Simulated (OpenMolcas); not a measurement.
# Os³⁺ among point charges: CASSCF and CASPT2 levels and susceptibility, part 2 of 2

Aim: the splitting of the states of Os³⁺ in the field of 6 point charges, its lowest levels with spin-orbit coupling and its magnetic susceptibility.

OpenMolcas 26.06; ANO-RCC-VDZP, DKH2, active space 5 electrons in 5 orbitals (5d), orbitals: per spin and parity. Surroundings: 6 point charges of -1.2 e arranged as a tetragonal octahedron (D4h), 1.81 Å from the ion, with the axial distance 1.828 Å. Earlier steps stand in the parts before.

### Step 7. CASPT2: IPEA 0.25, imaginary shift 0.1 (closed shells correlated: 5s 5p)

File a.inp:

```
>>> COPY JOB001 $Project.JobIph
&CASPT2
Multistate=1 1
Frozen=14 16
IPEA=0.25
Imaginary=0.1
MaxIter=60
WThr=0.0 0.3 0.05
PrWF=0.5
NoMix
>>> COPY JOB002 $Project.JobIph
&CASPT2
Multistate=24 1 2 3 4 5 6 7 8 9 10 11 12 13 14 15 16 17 18 19 20 21 22
23 24
NoMult
Frozen=14 16
IPEA=0.25
Imaginary=0.1
MaxIter=60
WThr=0.0 0.3 0.05
PrWF=0.5
NoMix
>>> COPY JOB003 $Project.JobIph
&CASPT2
Multistate=75 1 2 3 4 5 6 7 8 9 10 11 12 13 14 15 16 17 18 19 20 21 22
23 24 25 26 27 28 29 30 31 32 33 34 35 36 37 38 39 40 41 42 43 44 45 46
47 48 49 50 51 52 53 54 55 56 57 58 59 60 61 62 63 64 65 66 67 68 69 70
71 72 73 74 75
NoMult
Frozen=14 16
IPEA=0.25
Imaginary=0.1
MaxIter=60
WThr=0.0 0.3 0.05
PrWF=0.5
NoMix
```

On the command line:

```console
$ OMP_NUM_THREADS=1 MOLCAS_MEM=1689 MOLCAS_PROJECT=a pymolcas a.inp > a.log
```

Standard output:

```text
Orbital specifications:
      -----------------------

      Symmetry species                           1   2
                                                ag  au
      Frozen orbitals                           14  16
      Inactive orbitals                          1   3
      Active orbitals                            5   0
      Secondary orbitals                        16  13
      Deleted orbitals                           0   0
      Number of basis functions                 36  32
Type of calculation                        SS-CASPT2
      Fock operator                              state-specific
      IPEA shift                                 0.25
      Real shift                                 0.00
      Imaginary shift                            0.10
      The input orbitals will be transformed to quasi-canonical
Reference energy:      -17242.1422147909
      E2 (Non-variational):      -0.2074364387
      Shift correction:          -0.0000845626
      E2 (Variational):          -0.2075210012
      Total energy:          -17242.3497357921
      Residual norm:              0.0000003961
      Reference weight:           0.96315
      Contributions to the CASPT2 correlation energy
      Active & Virtual Only:         -0.0374470117
      One Inactive Excited:          -0.1043626435
      Two Inactive Excited:          -0.0656267835
::    CASPT2 Root  1     Total energy: -17242.34973579
Orbital specifications:
      -----------------------

      Symmetry species                           1   2
                                                ag  au
      Frozen orbitals                           14  16
      Inactive orbitals                          1   3
      Active orbitals                            5   0
      Secondary orbitals                        16  13
      Deleted orbitals                           0   0
      Number of basis functions                 36  32
Type of calculation                        SS-CASPT2
      Fock operator                              state-specific
      IPEA shift                                 0.25
      Real shift                                 0.00
      Imaginary shift                            0.10
      The input orbitals will be transformed to quasi-canonical
Reference energy:      -17242.0810795691
      E2 (Non-variational):      -0.2166834504
      Shift correction:          -0.0001387161
      E2 (Variational):          -0.2168221665
      Total energy:          -17242.2979017356
      Residual norm:              0.0000001969
      Reference weight:           0.95903
      Contributions to the CASPT2 correlation energy
      Active & Virtual Only:         -0.0451347307
      One Inactive Excited:          -0.1022593436
      Two Inactive Excited:          -0.0692893761
Reference energy:      -17242.0796962145
      E2 (Non-variational):      -0.2175458090
      Shift correction:          -0.0001599887
      E2 (Variational):          -0.2177057977
      Total energy:          -17242.2974020122
      Residual norm:              0.0000002375
      Reference weight:           0.95816
      Contributions to the CASPT2 correlation energy
      Active & Virtual Only:         -0.0456909588
      One Inactive Excited:          -0.1024214200
      Two Inactive Excited:          -0.0694334302
::    CASPT2 Root  1     Total energy: -17242.29790174
::    CASPT2 Root  2     Total energy: -17242.29740201
::    CASPT2 Root  3     Total energy: -17242.29740197
::    CASPT2 Root  4     Total energy: -17242.27661564
::    CASPT2 Root  5     Total energy: -17242.27661564
::    CASPT2 Root  6     Total energy: -17242.27349006
::    CASPT2 Root  7     Total energy: -17242.24655826
::    CASPT2 Root  8     Total energy: -17242.24680726
::    CASPT2 Root  9     Total energy: -17242.24519712
::    CASPT2 Root 10     Total energy: -17242.24064581
::    CASPT2 Root 11     Total energy: -17242.24064581
::    CASPT2 Root 12     Total energy: -17242.24003931
::    CASPT2 Root 13     Total energy: -17242.22710370
::    CASPT2 Root 14     Total energy: -17242.22698562
::    CASPT2 Root 15     Total energy: -17242.20179447
::    CASPT2 Root 16     Total energy: -17242.20179447
::    CASPT2 Root 17     Total energy: -17242.20135307
::    CASPT2 Root 18     Total energy: -17242.17531817
::    CASPT2 Root 19     Total energy: -17242.15959946
::    CASPT2 Root 20     Total energy: -17242.15959948
::    CASPT2 Root 21     Total energy: -17242.15877176
::    CASPT2 Root 22     Total energy: -17242.13601622
::    CASPT2 Root 23     Total energy: -17242.13319170
::    CASPT2 Root 24     Total energy: -17242.13319169
Orbital specifications:
      -----------------------

      Symmetry species                           1   2
                                                ag  au
      Frozen orbitals                           14  16
      Inactive orbitals                          1   3
      Active orbitals                            5   0
      Secondary orbitals                        16  13
      Deleted orbitals                           0   0
      Number of basis functions                 36  32
Type of calculation                        SS-CASPT2
      Fock operator                              state-specific
      IPEA shift                                 0.25
      Real shift                                 0.00
      Imaginary shift                            0.10
      The input orbitals will be transformed to quasi-canonical
Reference energy:      -17242.0734127351
      E2 (Non-variational):      -0.2202427707
      Shift correction:          -0.0001135803
      E2 (Variational):          -0.2203563511
      Total energy:          -17242.2937690862
      Residual norm:              0.0000005399
      Reference weight:           0.95888
      Contributions to the CASPT2 correlation energy
      Active & Virtual Only:         -0.0481294907
      One Inactive Excited:          -0.1017063828
      Two Inactive Excited:          -0.0704068972
Reference energy:      -17242.0723514864
      E2 (Non-variational):      -0.2202331559
      Shift correction:          -0.0001136705
      E2 (Variational):          -0.2203468264
      Total energy:          -17242.2926983128
      Residual norm:              0.0000005209
      Reference weight:           0.95888
      Contributions to the CASPT2 correlation energy
      Active & Virtual Only:         -0.0480892482
      One Inactive Excited:          -0.1017960863
      Two Inactive Excited:          -0.0703478214
::    CASPT2 Root  1     Total energy: -17242.29376909
::    CASPT2 Root  2     Total energy: -17242.29269831
::    CASPT2 Root  3     Total energy: -17242.29269832
::    CASPT2 Root  4     Total energy: -17242.25034479
::    CASPT2 Root  5     Total energy: -17242.24471437
::    CASPT2 Root  6     Total energy: -17242.24397728
::    CASPT2 Root  7     Total energy: -17242.24397729
::    CASPT2 Root  8     Total energy: -17242.24102899
::    CASPT2 Root  9     Total energy: -17242.23985447
::    CASPT2 Root 10     Total energy: -17242.23985447
::    CASPT2 Root 11     Total energy: -17242.23538189
::    CASPT2 Root 12     Total energy: -17242.23485058
::    CASPT2 Root 13     Total energy: -17242.21777852
::    CASPT2 Root 14     Total energy: -17242.21777852
::    CASPT2 Root 15     Total energy: -17242.21463488
::    CASPT2 Root 16     Total energy: -17242.20148927
::    CASPT2 Root 17     Total energy: -17242.20211942
::    CASPT2 Root 18     Total energy: -17242.20160114
::    CASPT2 Root 19     Total energy: -17242.20223555
::    CASPT2 Root 20     Total energy: -17242.20223555
::    CASPT2 Root 21     Total energy: -17242.19961939
::    CASPT2 Root 22     Total energy: -17242.19466827
::    CASPT2 Root 23     Total energy: -17242.19466827
::    CASPT2 Root 24     Total energy: -17242.19420918
::    CASPT2 Root 25     Total energy: -17242.18899581
::    CASPT2 Root 26     Total energy: -17242.17511331
::    CASPT2 Root 27     Total energy: -17242.17497462
::    CASPT2 Root 28     Total energy: -17242.17090883
::    CASPT2 Root 29     Total energy: -17242.17122515
::    CASPT2 Root 30     Total energy: -17242.17122515
```

This run took 11 s in all on 1 thread of Arm Neoverse V1, shared host.

SS-CASPT2: lowest energy less the reference's lowest, -0.2075 hartree; reference weights 0.948 to 0.963.

States without spin-orbit coupling:

| state | degeneracy | E (cm-1) | free-ion L (%) |
| --- | --- | --- | --- |
| 6A1 | 1 | 0 | S (100) |
| 4A2 | 1 | 11376 | G (59) |
| 4E | 2 | 11486 | G (59) |
| 2B2 | 1 | 12283 | I (32) |
| 2E | 2 | 12518 | I (33) |
| 4E | 2 | 16048 | G (56) |
| 4B2 | 1 | 16734 | G (59) |
| 2B1 | 1 | 21814 | I (56) |
| 4B1 | 1 | 22590 | G (99) |
| 4A1 | 1 | 22645 | G (99) |
| 4A1 | 1 | 22944 | G (100) |
| 2A2 | 1 | 23050 | I (61) |
| 2E | 2 | 23211 | I (61) |
| 2B2 | 1 | 23858 | I (52) |
| 4E | 2 | 23942 | D (61) |
| 4B2 | 1 | 24076 | D (63) |
| 2E | 2 | 24116 | I (52) |
| 2B1 | 1 | 25098 | I (38) |
| 2A1 | 1 | 25214 | I (39) |
| 4A1 | 1 | 26915 | D (99) |
| 4B1 | 1 | 26941 | D (99) |
| 2E | 2 | 28961 | F (42) |
| 2A2 | 1 | 29651 | F (42) |
| 2E | 2 | 32373 | I (41) |

With spin-orbit coupling:

```tsv
E (cm-1)	Degeneracy	Label	2S+1	g
0	2	E3/2	6	2.97 2.97 2.98
820	2	E1/2	6	1.89 5.66 5.66
860	2	E3/2	6	3.14 3.14 6.92
6920	2	E3/2	2	2.43 2.54 2.54
12330	2	E3/2	4	0.09 0.09 2.42
12450	2	E1/2	4	1.10 1.80 1.80
13230	2	E1/2	4	2.68 2.74 2.74
13500	2	E3/2	4	2.10 2.64 2.64
15230	2	E1/2	4	2.23 2.23 2.23
16170	2	E1/2	4	0.47 0.47 3.68
16230	2	E3/2	4	0.95 2.54 2.54
16730	2	E3/2	4	1.91 1.91 1.92
19010	2	E1/2	4	1.40 3.58 3.58
19250	2	E3/2	4	1.64 2.08 2.08
19480	2	E1/2	4	0.62 1.66 1.66
19610	2	E3/2	4	0.74 0.74 1.03
19650	2	E1/2	4	0.11 0.56 0.56
20270	2	E3/2	2	2.33 2.33 3.57
22020	2	E1/2	4	0.61 0.61 2.52
22110	2	E3/2	4	0.15 1.87 1.87
22280	2	E3/2	4	0.34 0.58 0.58
23140	2	E1/2	4	0.57 0.57 1.27
24110	2	E1/2	4	2.67 2.67 4.73
24220	2	E3/2	4	2.12 4.01 4.01
```

Powder χT (cm³ K/mol): 0.84 at 2 K, 0.85 at 5 K, 0.87 at 10 K, 0.92 at 20 K, 1.05 at 50 K, 1.27 at 100 K, 1.49 at 150 K, 1.71 at 200 K, 1.93 at 250 K, 2.14 at 300 K.

### Step 8. The methods side by side

A. CASSCF
B. SS-CASPT2, IPEA 0.25, imaginary shift 0.1 (closed shells correlated: 5s 5p)

```
method  ground state  first gap with spin-orbit (cm-1)  χT at 300 K
     A           6A1                             477.2         3.00
     B           6A1                             816.5         2.14
```

### Step 9. Outcome

The summary covers parts 1 to 2.

```
                 quantity                                                                        value
                   method  SS-CASPT2, IPEA 0.25, imaginary shift 0.1 (closed shells correlated: 5s 5p)
   spin-free ground state                                              6A1, 1-fold in its orbital part
             lowest level                                            2-fold E3/2, g = 2.97, 2.97, 2.98
               next level                                                                   816.5 cm⁻¹
              χT at 300 K                                                               2.14 cm³ K/mol
effective moment at 300 K                                                                      4.13 μB
```

Cost by method:

```csv
method,time of its own steps,time with the reference
A. CASSCF,25 s,25 s
"B. SS-CASPT2, IPEA 0.25, imaginary shift 0.1, +5s 5p",11 s,36 s
```

Times are of one thread on a shared host.

What this shows: The spin-free ground state (6A1) comes to 100 % from free-ion S terms and keeps the highest spin of the shell. χT at 300 K is 2.14, against 4.39 cm³ K/mol for the spin alone, so spin-orbit coupling lowers it. An active space of the d shell alone favours high spin; real ions in strong fields can be low spin. CASPT2 does not keep the components of a term degenerate, and the means are used. The field of point charges can differ much from that of real complexes. With metal d orbitals alone active, the gaps between spin states are rough; where two lie within a few thousand cm-1, their order is open. Point charges carry no covalency, so the field is a model and not that of real ligands.
